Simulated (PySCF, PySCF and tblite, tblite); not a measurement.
# C₆H₁₃O+: a path driven as ring inversion, and NMR exchange, part 4 of 4

PySCF and tblite. Atoms count from 0.

### 21 Single-point energy, saddle of leg 2: PBE0/6-311G**

The job: settings as JSON, then the geometry in Å.

```
{"job": {"kind": "sp", "xc": "PBE0", "basis": "6-311G**", "pop": false}, "charge": 1, "multiplicity": 1}
C      2.052918    -0.083713     0.576055
O      1.075421    -0.384157    -0.438772
C      0.429221     0.805945    -0.988627
C     -0.605000     1.416307    -0.055829
C     -1.594048     0.350358     0.453916
C     -1.336387    -0.995142    -0.221898
C      0.107023    -1.415566    -0.004524
H      1.599611     0.351992     1.467858
H      2.563349    -1.011959     0.831737
H      2.780031     0.609400     0.153727
H     -0.023564     0.480789    -1.927171
H      1.226207     1.513906    -1.221541
H     -1.125515     2.190008    -0.619340
H     -0.114033     1.913975     0.780726
H     -2.619062     0.659577     0.261146
H     -1.493642     0.230964     1.533563
H     -1.971925    -1.760913     0.222957
H     -1.581464    -0.951982    -1.282786
H      0.272308    -1.608293     1.057370
H      0.358549    -2.311495    -0.578565
```

What it wrote:

```text
coarse grid: 15664 points
cycle   1  E = -311.0708269104  dE =  1.070e+00  |g| = 3.684e-01  |ddm| = 3.256e+00
cycle   2  E = -311.0754255287  dE = -4.599e-03  |g| = 3.323e-01  |ddm| = 6.527e-01
cycle   3  E = -311.1018564531  dE = -2.643e-02  |g| = 6.398e-02  |ddm| = 2.988e-01
cycle   4  E = -311.1026466476  dE = -7.902e-04  |g| = 2.296e-02  |ddm| = 5.065e-02
cycle   5  E = -311.1027181994  dE = -7.155e-05  |g| = 9.540e-03  |ddm| = 1.527e-02
cycle   6  E = -311.1027340212  dE = -1.582e-05  |g| = 1.063e-03  |ddm| = 5.501e-03
cycle   7  E = -311.1027342537  dE = -2.324e-07  |g| = 3.726e-04  |ddm| = 1.059e-03
final grid: 148296 points
cycle   8  E = -311.1021437369  dE = -5.303e-05  |g| = 1.433e-02  |ddm| = 4.489e-02
cycle   9  E = -311.1021063760  dE =  3.736e-05  |g| = 2.058e-02  |ddm| = 1.769e-02
cycle  10  E = -311.1021816640  dE = -7.529e-05  |g| = 1.835e-03  |ddm| = 1.041e-02
cycle  11  E = -311.1021823601  dE = -6.961e-07  |g| = 3.187e-04  |ddm| = 1.381e-03
cycle  12  E = -311.1021823820  dE = -2.191e-08  |g| = 8.525e-05  |ddm| = 3.322e-04
cycle  13  E = -311.1021823835  dE = -1.443e-09  |g| = 2.453e-05  |ddm| = 7.958e-05
cycle  14  E = -311.1021823836  dE = -1.392e-10  |g| = 3.590e-06  |ddm| = 1.864e-05
converged SCF energy = -311.1021823836
```

Run time: 19 s. Hardware: 1 thread of Intel Xeon Platinum 8375C at 2.90GHz, shared host; peak memory 0.68 GiB.

Key values: HOMO -13.58 eV, LUMO -3.70 eV.

**Single-point energy, minimum 2: PBE0/6-311G****

The job: settings as JSON, then the geometry in Å.

```
{"job": {"kind": "sp", "xc": "PBE0", "basis": "6-311G**", "pop": false}, "charge": 1, "multiplicity": 1}
C      1.887188    -0.048501     0.735942
O      1.091714    -0.395741    -0.415904
C      0.473900     0.760950    -1.052712
C     -0.582004     1.430232    -0.178839
C     -1.425442     0.378182     0.560529
C     -1.334143    -0.965079    -0.158562
C      0.105836    -1.464546    -0.158258
H      1.281874     0.312604     1.567264
H      2.442542    -0.937170     1.035276
H      2.597346     0.721102     0.434659
H      0.043440     0.379195    -1.980557
H      1.282570     1.448073    -1.308608
H     -1.211111     2.030576    -0.835443
H     -0.119584     2.114699     0.531991
H     -2.464180     0.698616     0.606299
H     -1.084746     0.260728     1.590996
H     -1.947041    -1.708473     0.350063
H     -1.718140    -0.868936    -1.174284
H      0.355957    -1.907213     0.806110
H      0.270763    -2.207872    -0.943309
```

What it wrote:

```text
coarse grid: 15664 points
cycle   1  E = -311.0703563318  dE =  1.074e+00  |g| = 3.675e-01  |ddm| = 3.245e+00
cycle   2  E = -311.0749591906  dE = -4.603e-03  |g| = 3.313e-01  |ddm| = 6.556e-01
cycle   3  E = -311.1011418792  dE = -2.618e-02  |g| = 6.570e-02  |ddm| = 3.013e-01
cycle   4  E = -311.1019619547  dE = -8.201e-04  |g| = 2.394e-02  |ddm| = 5.346e-02
cycle   5  E = -311.1020405661  dE = -7.861e-05  |g| = 9.516e-03  |ddm| = 1.599e-02
cycle   6  E = -311.1020563678  dE = -1.580e-05  |g| = 1.069e-03  |ddm| = 5.715e-03
cycle   7  E = -311.1020566043  dE = -2.364e-07  |g| = 3.753e-04  |ddm| = 1.080e-03
final grid: 148296 points
cycle   8  E = -311.1021180686  dE = -7.467e-05  |g| = 1.457e-02  |ddm| = 5.547e-02
cycle   9  E = -311.1020795398  dE =  3.853e-05  |g| = 2.097e-02  |ddm| = 1.890e-02
cycle  10  E = -311.1021575516  dE = -7.801e-05  |g| = 1.858e-03  |ddm| = 1.101e-02
cycle  11  E = -311.1021582521  dE = -7.005e-07  |g| = 3.913e-04  |ddm| = 1.493e-03
cycle  12  E = -311.1021582853  dE = -3.325e-08  |g| = 9.798e-05  |ddm| = 4.331e-04
cycle  13  E = -311.1021582873  dE = -1.943e-09  |g| = 2.614e-05  |ddm| = 8.742e-05
cycle  14  E = -311.1021582874  dE = -1.538e-10  |g| = 4.494e-06  |ddm| = 1.982e-05
converged SCF energy = -311.1021582874
```

Wall time 20 s (1 thread of Intel Xeon Platinum 8375C at 2.90GHz, shared host); peak memory 0.68 GiB.

In short: HOMO -13.56 eV, LUMO -3.78 eV.

### 22 Second level: PBE0/6-311G** + D3(BJ)

The job: settings as JSON, then the geometry in Å.

```
{"job": {"smiles": "C[O+]1CCCCC1", "charge": 1, "mult": 1, "motion": "ring", "what": "6-membered ring", "atoms": [1, 2, 3, 4, 5, 6], "ring": [1, 2, 3, 4, 5, 6], "study": "path", "level": {"kind": "nmr", "xc": "PBE0", "basis": "6-311G**", "wide": true}, "fields": [90, 250, 500], "first": 0, "seed": 83, "kind": "pathvar"}, "charge": 1, "multiplicity": 1}
C      2.313627    -0.479057    -0.201589
O      0.905127    -0.247592    -0.389079
C      0.532563     1.132200    -0.072937
C     -0.917779     1.367563    -0.465491
C     -1.830363     0.404792     0.286756
C     -1.372564    -1.021314     0.000039
C      0.090466    -1.190071     0.379501
H      2.611482    -0.332915     0.839027
H      2.536849    -1.500040    -0.510011
H      2.862169     0.209896    -0.843338
H      1.198735     1.776747    -0.649580
H      0.687081     1.309998     0.996958
H     -1.031387     1.222824    -1.540801
H     -1.170446     2.402391    -0.236830
H     -2.860409     0.537556    -0.037543
H     -1.789328     0.605846     1.358634
H     -1.958904    -1.740896     0.570505
H     -1.501376    -1.246349    -1.059618
H      0.245560    -1.010180     1.448928
H      0.443748    -2.190721     0.123433
```

What it wrote:

```text
stationary points (kcal/mol above the start)
  n  kind          group   xTB      DFT    lowest mode
  0  minimum      Cs       0.00     0.00     141.4
  1  saddle       C1      10.12    10.62    -218.1
  2  intermediate C1       4.39     5.20      84.9
  3  saddle       C1       5.75     6.42     -72.6
  4  intermediate C1       5.43     6.29      95.3
  5  saddle       C1      10.12    11.29    -202.7
  6  minimum      Cs       0.28     1.10     161.1

GFN2-xTB energies: T/K, barrier G, reaction G (kcal/mol), k forward, k back (1/s)
 150.00    10.44     0.47     0.0033     0.0162
 200.00    10.47     0.49       24.5       83.9
 250.00    10.52     0.51   5.06e+03    1.4e+04
 298.15    10.60     0.53   1.56e+05   3.79e+05
 350.00    10.71     0.55   2.15e+06   4.73e+06
 400.00    10.83     0.57    1.4e+07   2.88e+07
 500.00    11.13     0.62   1.89e+08   3.52e+08

PBE/pcSseg-1 + D3(BJ) energies: T/K, barrier G, reaction G (kcal/mol), k forward, k back (1/s)
 150.00    11.60     1.34   7.76e-05    0.00703
 200.00    11.63     1.36        1.6       48.8
 250.00    11.68     1.38        609   9.71e+03
 298.15    11.76     1.40   2.76e+04   2.92e+05
 350.00    11.86     1.42   5.11e+05   3.93e+06
 400.00    11.99     1.44   4.09e+06   2.51e+07
 500.00    12.29     1.49   7.31e+07   3.26e+08

PBE0/6-311G** + D3(BJ) energies: T/K, barrier G, reaction G (kcal/mol), k forward, k back (1/s)
 150.00    11.61     1.29   7.48e-05    0.00571
 200.00    11.63     1.31       1.54       41.4
 250.00    11.69     1.33        584   8.41e+03
 298.15    11.77     1.35   2.64e+04   2.56e+05
 350.00    11.87     1.37   4.88e+05   3.49e+06
 400.00    12.00     1.39   3.91e+06   2.25e+07
 500.00    12.30     1.43   6.99e+07   2.96e+08
```

Wall time 8.1 min (1 thread of Intel Xeon Platinum 8375C at 2.90GHz, shared host); peak memory 0.91 GiB. This counts the runs that the step sums up.

Barriers by level (kcal/mol; entropies in cal/(mol K)). Zero-point and thermal terms come from xTB in every row. ΔG‡ leaves symmetry out; the rate counts equivalent paths (a factor of 2) and all 3 saddles; effective ΔG‡, where given, is the barrier that would give that rate by Eyring's equation alone:

| level | ΔE‡ | with zero-point | ΔH‡ | ΔS‡ | ΔG‡ (298 K) | ΔE of reaction | k at 298 K (1/s) | effective ΔG‡ |
| --- | --- | --- | --- | --- | --- | --- | --- | --- |
| GFN2-xTB | 10.12 | 10.49 | 10.23 | -1.2 | 10.60 | 0.28 | 1.6e+05 | 10.37 |
| PBE/pcSseg-1 + D3(BJ) | 11.28 | 11.65 | 11.39 | -1.2 | 11.76 | 1.15 | 2.8e+04 | 11.39 |
| PBE0/6-311G** + D3(BJ) | 11.29 | 11.66 | 11.40 | -1.2 | 11.77 | 1.10 | 2.6e+04 | 11.42 |

### 23 Results

What follows sums up all 4 parts.

| quantity | value |
| --- | --- |
| barrier (PBE/pcSseg-1 + D3(BJ)) | ΔE‡ 11.3, ΔG‡(298 K) 11.8 kcal/mol |
| barrier (GFN2-xTB) | ΔE‡ 10.1 kcal/mol |
| rate at 298 K | 2.8e+04 s⁻¹ |
| end of the path | 1.1 kcal/mol from the start |

What this shows: The barrier is 11.3 kcal/mol at the DFT level (xTB: 10.1); with thermal terms and the count of paths the DFT value gives a rate of 2.8e+04 s⁻¹ at 298 K. An error of 1.4 kcal/mol changes that rate tenfold.
